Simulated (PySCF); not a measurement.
# InSn (quartet) under other conditions, part 2 of 4

PySCF 2.14.0; each run moves one setting of the base script, with the edits that it forces. The steps go on from the part before.

## (4) Bond 4.726 Å

Variant 2 changes bond length: 3.151 Å → 4.726 Å.

Contents of input.py:

```python
from pyscf import gto, scf, mcscf

mol = gto.M(
    atom='In 0 0 0; Sn 0 0 4.726',
    basis='def2-svp',
    ecp={'In': 'def2-svp', 'Sn': 'def2-svp'},
    charge=0,
    spin=3,
    verbose=4,
)
mf = scf.ROHF(mol)
mf.kernel()
mc = mcscf.CASSCF(mf, 6, 5)
mc.kernel()
mc.analyze()
mf.dip_moment()
print('orbital energies (hartree):', mf.mo_energy[..., max(0, mol.nelec[1]-3):mol.nelec[0]+3].round(4))
```

Command:

```
OMP_NUM_THREADS=1 python input.py
```

Output:

```text
[... 11 set-up lines left out, the same as in an earlier log ...]
[INPUT]  2 Sn     0.000000000000   0.000000000000   4.726000000000 AA    0.000000000000   0.000000000000   8.930845664694 Bohr   0.0
[... 1 set-up line left out, the same as in an earlier log ...]
nuclear repulsion = 51.7308234119848
[... 22 set-up lines left out, the same as in an earlier log ...]
init E= -357.584194948229
  HOMO = -0.802007013564129  LUMO = -0.623165644124098  gap/eV = 4.86652
cycle= 1 E= -401.753791003798  delta_E= -44.2  |g|= 1.63  |ddm|= 9.28
  HOMO = -0.0272701743392245  LUMO = 0.162037384270655  gap/eV = 5.15132
cycle= 2 E= -401.780601256419  delta_E= -0.0268  |g|= 0.874  |ddm|= 3.45
  HOMO = -0.173815560454957  LUMO = 0.0756617763930447  gap/eV = 6.78862
cycle= 3 E= -402.383476767678  delta_E= -0.603  |g|= 0.383  |ddm|= 2.25
  HOMO = -0.0358575276710228  LUMO = -0.0228205570962901  gap/eV = 0.35475
cycle= 4 E= -402.501777693675  delta_E= -0.118  |g|= 0.0867  |ddm|=  1.1
  HOMO = -0.0717045617113592  LUMO = 0.000850104445679899  gap/eV = 1.97431
cycle= 5 E= -402.521276407417  delta_E= -0.0195  |g|= 0.0643  |ddm|= 0.48
  HOMO = -0.0494041144859257  LUMO = -0.0225440343192724  gap/eV = 0.73090
cycle= 6 E= -402.530564843113  delta_E= -0.00929  |g|= 0.0325  |ddm|= 0.238
  HOMO = -0.0502799784726995  LUMO = -0.0197715686911543  gap/eV = 0.83018
cycle= 7 E= -402.530522330286  delta_E= 4.25e-05  |g|= 0.0482  |ddm|= 0.337
  HOMO = -0.054673749377046  LUMO = -0.0165978208413252  gap/eV = 1.03610
cycle= 8 E= -402.539742804276  delta_E= -0.00922  |g|= 0.0231  |ddm|= 0.238
  HOMO = -0.0796041051027998  LUMO = 0.00536087850820381  gap/eV = 2.31201
cycle= 9 E= -402.543757249506  delta_E= -0.00401  |g|= 0.01  |ddm|= 0.29
  HOMO = -0.0819042129541338  LUMO = 0.00814166603780862  gap/eV = 2.45027
cycle= 10 E= -402.543979240578  delta_E= -0.000222  |g|= 0.00465  |ddm|= 0.0714
  HOMO = -0.0849061869250267  LUMO = 0.010636075189001  gap/eV = 2.59984
cycle= 11 E= -402.544141477675  delta_E= -0.000162  |g|= 0.00266  |ddm|= 0.0705
  HOMO = -0.0824204387106863  LUMO = 0.00884727138400688  gap/eV = 2.48352
cycle= 12 E= -402.544161371457  delta_E= -1.99e-05  |g|= 0.000642  |ddm|= 0.0222
  HOMO = -0.0829889132118064  LUMO = 0.00931086872127976  gap/eV = 2.51160
cycle= 13 E= -402.544163341573  delta_E= -1.97e-06  |g|= 0.000276  |ddm|= 0.00475
  HOMO = -0.0829528439639234  LUMO = 0.00926732745018327  gap/eV = 2.50944
cycle= 14 E= -402.544163759553  delta_E= -4.18e-07  |g|= 0.000102  |ddm|= 0.00199
  HOMO = -0.0829703537047505  LUMO = 0.00929318706372702  gap/eV = 2.51062
cycle= 15 E= -402.544163813193  delta_E= -5.36e-08  |g|= 3.27e-05  |ddm|= 0.000971
  HOMO = -0.0829519488049323  LUMO = 0.00928228957858297  gap/eV = 2.50982
cycle= 16 E= -402.544163816311  delta_E= -3.12e-09  |g|= 9.73e-06  |ddm|= 0.000281
  HOMO = -0.0829572283846047  LUMO = 0.00928666513937037  gap/eV = 2.51008
cycle= 17 E= -402.544163817062  delta_E= -7.5e-10  |g|= 2.37e-06  |ddm|= 0.000108
  HOMO = -0.0829581910479501  LUMO = 0.00928734151108613  gap/eV = 2.51013
Extra cycle  E= -402.544163817074  delta_E= -1.24e-11  |g|= 1.14e-06  |ddm|= 8.31e-06
converged SCF energy = -402.544163817074

******** <class 'pyscf.mcscf.mc1step.CASSCF'> ********
CAS (4e+1e, 6o), ncore = 19, nvir = 27
max_cycle_macro = 50
max_cycle_micro = 4
conv_tol = 1e-07
conv_tol_grad = None
orbital rotation max_stepsize = 0.02
orbital rotation threshold for CI restart = 0.01
augmented hessian ah_max_cycle = 30
augmented hessian ah_conv_tol = 1e-12
augmented hessian ah_linear dependence = 1e-14
augmented hessian ah_level shift = 1e-08
augmented hessian ah_start_tol = 2.5
augmented hessian ah_start_cycle = 3
augmented hessian ah_grad_trust_region = 3
kf_trust_region = 3
kf_interval = 4
ci_response_space = 4
ci_grad_trust_region = 3
with_dep4 0
natorb = False
canonicalization = True
sorting_mo_energy = False
ao2mo_level = 2
internal_rotation = False
******** <class 'pyscf.fci.direct_spin1.FCISolver'> ********
max. cycles = 50
conv_tol = 1e-08
davidson only = False
linear dependence = 1e-12
level shift = 0.001
max iter space = 12
nroots = 1
pspace_size = 400
spin = None
CASCI E = -402.552369754377  S^2 = 3.7500000
Set conv_tol_grad to 0.000316228
macro iter   1 ( 21 JK    4 micro), CASSCF E = -402.564025919585  dE = -1.16561652e-02  S^2 = 3.7500000
               |grad[o]|=0.0144  |grad[c]|=0.0141  |ddm|=0.0445  |maxRot[o]|=0.311
macro iter   2 ( 12 JK    4 micro), CASSCF E = -402.564836220427  dE = -8.10300843e-04  S^2 = 3.7500000
               |grad[o]|=0.00833  |grad[c]|=0.00129  |ddm|=0.00738  |maxRot[o]|=0.0913
macro iter   3 (  6 JK    2 micro), CASSCF E = -402.564837566049  dE = -1.34562202e-06  S^2 = 3.7500000
               |grad[o]|=0.000243  |grad[c]|=0.000211  |ddm|=0.000821  |maxRot[o]|=0.00359
macro iter   4 (  3 JK    1 micro), CASSCF E = -402.564837691870  dE = -1.25820122e-07  S^2 = 3.7500000
               |grad[o]|=8.74e-05  |grad[c]|=0.000128  |ddm|=0.000138  |maxRot[o]|=0.000833
macro iter   5 (  3 JK    1 micro), CASSCF E = -402.564837737761  dE = -4.58917384e-08  S^2 = 3.7500000
               |grad[o]|=5.31e-05  |grad[c]|=7.77e-05  |ddm|=9.4e-05  |maxRot[o]|=0.000496
1-step CASSCF converged in   5 macro ( 45 JK  12 micro) steps
CASSCF canonicalization
Density matrix diagonal elements [1.92979735 0.99908982 1.00002619 1.00002619 0.03553023 0.03553023]
CASSCF energy = -402.564837737761
CASCI E = -402.564837737761  E(CI) = -3.30069792117655  S^2 = 3.7500000
Natural occ [1.92987944 1.00002626 1.00002626 0.99900773 0.03553015 0.03553015]
Natural orbital (expansion on meta-Lowdin AOs) in CAS space
               #1        #2        #3        #4        #5
0 In 4s          0.02396   0.00000   0.00000  -0.00089  -0.00000
0 In 5s         -0.99280  -0.00000  -0.00000  -0.01324  -0.00000
0 In 6s         -0.06382   0.00000   0.00000  -0.02373   0.00000
0 In 7s         -0.04931  -0.00000  -0.00000   0.02343  -0.00000
0 In 4px        -0.00075  -0.00000  -0.00000   0.02339  -0.00000
0 In 4py        -0.00000   0.00001  -0.00859  -0.00000  -0.04832
0 In 4pz         0.00000  -0.00859  -0.00001  -0.00000  -0.10413
0 In 5px        -0.00512   0.00000   0.00000   0.15312  -0.00000
0 In 5py         0.00000  -0.00001   0.00404   0.00000   0.01915
0 In 5pz         0.00000   0.00404   0.00001   0.00000   0.04126
0 In 6px        -0.00551   0.00000   0.00000   0.08222  -0.00000
0 In 6py        -0.00000   0.00008  -0.04840  -0.00000  -0.39540
0 In 6pz        -0.00000   0.04840   0.00008   0.00000   0.85205
0 In 7px         0.01959  -0.00000  -0.00000  -0.90396   0.00000
0 In 7py         0.00000   0.00007  -0.04242   0.00000   0.12974
0 In 7pz         0.00000   0.04242   0.00007   0.00000  -0.27957
0 In 4dxy        0.00000   0.00935   0.00001   0.00000  -0.02560
0 In 4dyz       -0.06808   0.00000   0.00000  -0.01483   0.00000
0 In 4dz^2       0.00000  -0.00001   0.00935   0.00000  -0.01188
0 In 4dxz       -0.00000   0.00000  -0.00000  -0.00000  -0.00000
0 In 4dx2-y2     0.00000  -0.00000   0.00000   0.00000   0.00000
0 In 5dxy       -0.00000   0.01014   0.00002  -0.00000  -0.06692
0 In 5dyz       -0.03489  -0.00000  -0.00000   0.02468  -0.00000
0 In 5dz^2      -0.00000  -0.00002   0.01014   0.00000  -0.03106
0 In 5dxz       -0.00000  -0.00000   0.00000   0.00000   0.00000
0 In 5dx2-y2    -0.00000   0.00000   0.00000  -0.00000  -0.00000
1 Sn 4s          0.00022   0.00000   0.00000  -0.00056  -0.00000
1 Sn 5s          0.01641  -0.00000  -0.00000   0.00759  -0.00000
1 Sn 6s          0.00021  -0.00000  -0.00000  -0.08238   0.00000
1 Sn 7s         -0.00327   0.00000   0.00000   0.06984  -0.00000
1 Sn 4px        -0.02208   0.00000   0.00000  -0.04048   0.00000
1 Sn 4py        -0.00000   0.00016  -0.09864   0.00000   0.00023
1 Sn 4pz        -0.00000  -0.09864  -0.00016   0.00000   0.00050
1 Sn 5px        -0.00013   0.00000   0.00000  -0.02675  -0.00000
1 Sn 5py         0.00000  -0.00006   0.04082  -0.00000   0.00005
1 Sn 5pz         0.00000   0.04082   0.00006  -0.00000   0.00012
1 Sn 6px        -0.00376   0.00000   0.00000   0.00394  -0.00000
1 Sn 6py         0.00000  -0.00157   0.99202  -0.00000  -0.01383
1 Sn 6pz         0.00000   0.99202   0.00157  -0.00000  -0.02980
1 Sn 7px        -0.01179   0.00000   0.00000  -0.36560   0.00000
1 Sn 7py         0.00000   0.00001  -0.00926  -0.00000  -0.00429
1 Sn 7pz         0.00000   0.00926   0.00001   0.00000   0.00925
1 Sn 4dxy       -0.00000  -0.00025  -0.00000  -0.00000  -0.00176
1 Sn 4dyz       -0.00753  -0.00000  -0.00000  -0.02784   0.00000
1 Sn 4dz^2      -0.00000   0.00000  -0.00025  -0.00000  -0.00082
1 Sn 4dxz        0.00000   0.00000   0.00000   0.00000   0.00000
1 Sn 4dx2-y2     0.00000   0.00000  -0.00000  -0.00000  -0.00000
1 Sn 5dxy       -0.00000   0.00053   0.00000  -0.00000  -0.00046
1 Sn 5dyz        0.00135   0.00000   0.00000   0.03813  -0.00000
1 Sn 5dz^2      -0.00000   0.00000  -0.00053   0.00000   0.00021
1 Sn 5dxz        0.00000   0.00000  -0.00000   0.00000  -0.00000
1 Sn 5dx2-y2     0.00000  -0.00000  -0.00000   0.00000   0.00000
               #6
0 In 4s          0.00000
0 In 5s          0.00000
0 In 6s         -0.00000
0 In 7s          0.00000
0 In 4px         0.00000
0 In 4py        -0.10413
0 In 4pz         0.04832
0 In 5px         0.00000
0 In 5py         0.04126
0 In 5pz        -0.01915
0 In 6px         0.00000
0 In 6py        -0.85205
0 In 6pz        -0.39540
0 In 7px        -0.00000
0 In 7py         0.27957
0 In 7pz         0.12974
0 In 4dxy        0.01188
0 In 4dyz       -0.00000
0 In 4dz^2      -0.02560
0 In 4dxz        0.00000
0 In 4dx2-y2     0.00000
0 In 5dxy        0.03106
0 In 5dyz        0.00000
0 In 5dz^2      -0.06692
0 In 5dxz       -0.00000
0 In 5dx2-y2     0.00000
1 Sn 4s         -0.00000
1 Sn 5s          0.00000
1 Sn 6s         -0.00000
1 Sn 7s          0.00000
1 Sn 4px        -0.00000
1 Sn 4py         0.00050
1 Sn 4pz        -0.00023
1 Sn 5px         0.00000
1 Sn 5py         0.00012
1 Sn 5pz        -0.00005
1 Sn 6px         0.00000
1 Sn 6py        -0.02980
1 Sn 6pz         0.01383
1 Sn 7px        -0.00000
1 Sn 7py        -0.00925
1 Sn 7pz        -0.00429
1 Sn 4dxy        0.00082
1 Sn 4dyz       -0.00000
1 Sn 4dz^2      -0.00176
1 Sn 4dxz        0.00000
1 Sn 4dx2-y2    -0.00000
1 Sn 5dxy        0.00021
1 Sn 5dyz        0.00000
1 Sn 5dz^2       0.00046
1 Sn 5dxz       -0.00000
1 Sn 5dx2-y2     0.00000
<mo_coeff-mcscf|mo_coeff-hf>  1      1        1.00000000
<mo_coeff-mcscf|mo_coeff-hf>  2      2        0.99999990
<mo_coeff-mcscf|mo_coeff-hf>  3      3        1.00000000
<mo_coeff-mcscf|mo_coeff-hf>  4      5        0.95961003
<mo_coeff-mcscf|mo_coeff-hf>  5      4        0.95961003
<mo_coeff-mcscf|mo_coeff-hf>  6      7        0.97287396
<mo_coeff-mcscf|mo_coeff-hf>  7      6        0.97287396
<mo_coeff-mcscf|mo_coeff-hf>  8      8        0.99999985
<mo_coeff-mcscf|mo_coeff-hf>  9      9        0.99999994
<mo_coeff-mcscf|mo_coeff-hf>  10     11       0.97861222
<mo_coeff-mcscf|mo_coeff-hf>  11     10       0.97861222
<mo_coeff-mcscf|mo_coeff-hf>  12     12       0.94196184
<mo_coeff-mcscf|mo_coeff-hf>  13     13       0.94196184
<mo_coeff-mcscf|mo_coeff-hf>  14     15       0.99833967
<mo_coeff-mcscf|mo_coeff-hf>  15     14       0.99833967
<mo_coeff-mcscf|mo_coeff-hf>  16     17       0.96728535
<mo_coeff-mcscf|mo_coeff-hf>  17     16       0.96728535
<mo_coeff-mcscf|mo_coeff-hf>  18     18       0.99680907
<mo_coeff-mcscf|mo_coeff-hf>  19     19       0.99730928
<mo_coeff-mcscf|mo_coeff-hf>  20     20       0.99403146
<mo_coeff-mcscf|mo_coeff-hf>  21     21       0.99979737
<mo_coeff-mcscf|mo_coeff-hf>  22     22       0.99999968
<mo_coeff-mcscf|mo_coeff-hf>  23     23       0.99999968
<mo_coeff-mcscf|mo_coeff-hf>  24     24       0.85446684
<mo_coeff-mcscf|mo_coeff-hf>  25     25       0.85446684
<mo_coeff-mcscf|mo_coeff-hf>  26     26       0.99982946
<mo_coeff-mcscf|mo_coeff-hf>  27     24      -0.46097158
<mo_coeff-mcscf|mo_coeff-hf>  27     29       0.78778442
<mo_coeff-mcscf|mo_coeff-hf>  28     25      -0.46097158
<mo_coeff-mcscf|mo_coeff-hf>  28     30       0.78778442
<mo_coeff-mcscf|mo_coeff-hf>  29     27       0.99982656
<mo_coeff-mcscf|mo_coeff-hf>  30     28       0.99975607
<mo_coeff-mcscf|mo_coeff-hf>  31     31       0.99986858
<mo_coeff-mcscf|mo_coeff-hf>  32     33       0.99505848
<mo_coeff-mcscf|mo_coeff-hf>  33     32       0.99505848
<mo_coeff-mcscf|mo_coeff-hf>  34     34       0.99990660
<mo_coeff-mcscf|mo_coeff-hf>  35     35       0.84308729
<mo_coeff-mcscf|mo_coeff-hf>  35     36      -0.53777660
<mo_coeff-mcscf|mo_coeff-hf>  36     35       0.53777660
<mo_coeff-mcscf|mo_coeff-hf>  36     36       0.84308729
<mo_coeff-mcscf|mo_coeff-hf>  37     38       0.99589742
<mo_coeff-mcscf|mo_coeff-hf>  38     37       0.99589742
<mo_coeff-mcscf|mo_coeff-hf>  39     39       0.99987610
<mo_coeff-mcscf|mo_coeff-hf>  40     42       0.89306911
<mo_coeff-mcscf|mo_coeff-hf>  40     43       0.44792843
<mo_coeff-mcscf|mo_coeff-hf>  41     42      -0.44792843
<mo_coeff-mcscf|mo_coeff-hf>  41     43       0.89306911
<mo_coeff-mcscf|mo_coeff-hf>  42     40       0.89630885
<mo_coeff-mcscf|mo_coeff-hf>  42     41      -0.44343015
<mo_coeff-mcscf|mo_coeff-hf>  43     40       0.44343015
<mo_coeff-mcscf|mo_coeff-hf>  43     41       0.89630885
<mo_coeff-mcscf|mo_coeff-hf>  44     44       0.99993843
<mo_coeff-mcscf|mo_coeff-hf>  45     45       0.98822901
<mo_coeff-mcscf|mo_coeff-hf>  46     46       0.98822901
<mo_coeff-mcscf|mo_coeff-hf>  47     47       1.00000000
<mo_coeff-mcscf|mo_coeff-hf>  48     48       0.93927821
<mo_coeff-mcscf|mo_coeff-hf>  49     49       0.93927821
<mo_coeff-mcscf|mo_coeff-hf>  50     50       1.00000000
<mo_coeff-mcscf|mo_coeff-hf>  51     51       1.00000000
<mo_coeff-mcscf|mo_coeff-hf>  52     52       1.00000000
** Largest CI components **
  [alpha occ-orbitals] [beta occ-orbitals]            CI coefficient
  [0 1 2 3]            [0]                             0.981940970848
  [1 2 3 4]            [4]                             0.131069326805
  [1 2 3 5]            [5]                             0.131069326805
 ** Mulliken pop on meta-lowdin orthogonal AOs  **
 ** Mulliken pop  **
pop of  0 In 4s           1.81802
pop of  0 In 5s           1.91437
pop of  0 In 6s           0.08686
pop of  0 In 7s           0.11133
pop of  0 In 4px          0.01874
pop of  0 In 4py          0.35102
pop of  0 In 4pz          0.35102
pop of  0 In 5px          1.84265
pop of  0 In 5py          1.64949
pop of  0 In 5pz          1.64949
pop of  0 In 6px          0.11886
pop of  0 In 6py          0.03380
pop of  0 In 6pz          0.03380
pop of  0 In 7px          0.86916
pop of  0 In 7py          0.00547
pop of  0 In 7pz          0.00547
pop of  0 In 4dxy         1.73955
pop of  0 In 4dyz         1.73837
pop of  0 In 4dz^2        1.73955
pop of  0 In 4dxz         1.74015
pop of  0 In 4dx2-y2      1.99925
pop of  0 In 5dxy         0.26062
pop of  0 In 5dyz         0.26019
pop of  0 In 5dz^2        0.26062
pop of  0 In 5dxz         0.25985
pop of  0 In 5dx2-y2      0.00075
pop of  1 Sn 4s           1.79185
pop of  1 Sn 5s           1.97947
pop of  1 Sn 6s           0.09434
pop of  1 Sn 7s           0.14603
pop of  1 Sn 4px          0.02713
pop of  1 Sn 4py          0.40242
pop of  1 Sn 4pz          0.40242
pop of  1 Sn 5px          1.76864
pop of  1 Sn 5py          1.60871
pop of  1 Sn 5pz          1.60871
pop of  1 Sn 6px          0.15482
pop of  1 Sn 6py          0.98431
pop of  1 Sn 6pz          0.98431
pop of  1 Sn 7px          0.18705
pop of  1 Sn 7py          0.00044
pop of  1 Sn 7pz          0.00044
pop of  1 Sn 4dxy         1.76111
pop of  1 Sn 4dyz         1.76243
pop of  1 Sn 4dz^2        1.76111
pop of  1 Sn 4dxz         1.76006
pop of  1 Sn 4dx2-y2      1.99888
pop of  1 Sn 5dxy         0.23862
pop of  1 Sn 5dyz         0.23858
pop of  1 Sn 5dz^2        0.23862
pop of  1 Sn 5dxz         0.23994
pop of  1 Sn 5dx2-y2      0.00112
 ** Mulliken atomic charges  **
charge of    0In =      0.14156
charge of    1Sn =     -0.14156
Mulliken spin population analysis on meta-Lowdin AOs:
 ** Mulliken pop on meta-lowdin orthogonal AOs  **
 ** Mulliken pop  **
pop of  0 In 4s           0.00000
pop of  0 In 5s           0.00154
pop of  0 In 6s           0.00060
pop of  0 In 7s           0.00052
pop of  0 In 4px          0.00055
pop of  0 In 4py          0.00007
pop of  0 In 4pz          0.00007
pop of  0 In 5px          0.02340
pop of  0 In 5py          0.00002
pop of  0 In 5pz          0.00002
pop of  0 In 6px          0.00674
pop of  0 In 6py          0.00224
pop of  0 In 6pz          0.00224
pop of  0 In 7px          0.81585
pop of  0 In 7py          0.00184
pop of  0 In 7pz          0.00184
pop of  0 In 4dxy         0.00009
pop of  0 In 4dyz         0.00025
pop of  0 In 4dz^2        0.00009
pop of  0 In 4dxz         0.00000
pop of  0 In 4dx2-y2      0.00000
pop of  0 In 5dxy         0.00011
pop of  0 In 5dyz         0.00059
pop of  0 In 5dz^2        0.00011
pop of  0 In 5dxz        -0.00000
pop of  0 In 5dx2-y2      0.00000
pop of  1 Sn 4s           0.00000
pop of  1 Sn 5s           0.00006
pop of  1 Sn 6s           0.00678
pop of  1 Sn 7s           0.00487
pop of  1 Sn 4px          0.00166
pop of  1 Sn 4py          0.00973
pop of  1 Sn 4pz          0.00973
pop of  1 Sn 5px          0.00071
pop of  1 Sn 5py          0.00167
pop of  1 Sn 5pz          0.00167
pop of  1 Sn 6px          0.00002
pop of  1 Sn 6py          0.98416
pop of  1 Sn 6pz          0.98416
pop of  1 Sn 7px          0.13362
pop of  1 Sn 7py          0.00009
pop of  1 Sn 7pz          0.00009
pop of  1 Sn 4dxy         0.00000
pop of  1 Sn 4dyz         0.00078
pop of  1 Sn 4dz^2        0.00000
pop of  1 Sn 4dxz         0.00000
pop of  1 Sn 4dx2-y2     -0.00000
pop of  1 Sn 5dxy         0.00000
pop of  1 Sn 5dyz         0.00145
pop of  1 Sn 5dz^2        0.00000
pop of  1 Sn 5dxz        -0.00000
pop of  1 Sn 5dx2-y2      0.00000
 ** Mulliken atomic charges  **
charge of    0In =     20.14123
charge of    1Sn =     19.85877
spop of 0 In 4s         0.00000
spop of 0 In 5s         0.00154
spop of 0 In 6s         0.00060
spop of 0 In 7s         0.00052
spop of 0 In 4px        0.00055
spop of 0 In 4py        0.00007
spop of 0 In 4pz        0.00007
spop of 0 In 5px        0.02340
spop of 0 In 5py        0.00002
spop of 0 In 5pz        0.00002
spop of 0 In 6px        0.00674
spop of 0 In 6py        0.00224
spop of 0 In 6pz        0.00224
spop of 0 In 7px        0.81585
spop of 0 In 7py        0.00184
spop of 0 In 7pz        0.00184
spop of 0 In 4dxy       0.00009
spop of 0 In 4dyz       0.00025
spop of 0 In 4dz^2      0.00009
spop of 0 In 4dxz       0.00000
spop of 0 In 4dx2-y2    0.00000
spop of 0 In 5dxy       0.00011
spop of 0 In 5dyz       0.00059
spop of 0 In 5dz^2      0.00011
spop of 0 In 5dxz      -0.00000
spop of 0 In 5dx2-y2    0.00000
spop of 1 Sn 4s         0.00000
spop of 1 Sn 5s         0.00006
spop of 1 Sn 6s         0.00678
spop of 1 Sn 7s         0.00487
spop of 1 Sn 4px        0.00166
spop of 1 Sn 4py        0.00973
spop of 1 Sn 4pz        0.00973
spop of 1 Sn 5px        0.00071
spop of 1 Sn 5py        0.00167
spop of 1 Sn 5pz        0.00167
spop of 1 Sn 6px        0.00002
spop of 1 Sn 6py        0.98416
spop of 1 Sn 6pz        0.98416
spop of 1 Sn 7px        0.13362
spop of 1 Sn 7py        0.00009
spop of 1 Sn 7pz        0.00009
spop of 1 Sn 4dxy       0.00000
spop of 1 Sn 4dyz       0.00078
spop of 1 Sn 4dz^2      0.00000
spop of 1 Sn 4dxz       0.00000
spop of 1 Sn 4dx2-y2   -0.00000
spop of 1 Sn 5dxy       0.00000
spop of 1 Sn 5dyz       0.00145
spop of 1 Sn 5dz^2      0.00000
spop of 1 Sn 5dxz      -0.00000
spop of 1 Sn 5dx2-y2    0.00000
Mulliken atomic spins:
spin of  0In =      0.85877
spin of  1Sn =      2.14123
Dipole moment(X, Y, Z, Debye): -0.00000, -0.00000, -2.60983
orbital energies (hartree): [-1.0292 -0.4862 -0.4147 -0.0866 -0.083  -0.083   0.0093  0.0093  0.0318]
```

It took 2.4 s on 1 thread of Arm Neoverse V2, shared host.

This run: E(SCF) = -402.544164 Eh (+0.9917 eV from the base), E(CAS) − E(SCF) = -0.02067 Eh, μ = 2.61 D (of the SCF density).

Natural occupations of the active orbitals: 1.93, 1.00, 1.00, 1.00, 0.04, 0.04. All lie within 0.1 of a whole number.

[end of part 2 of 4]
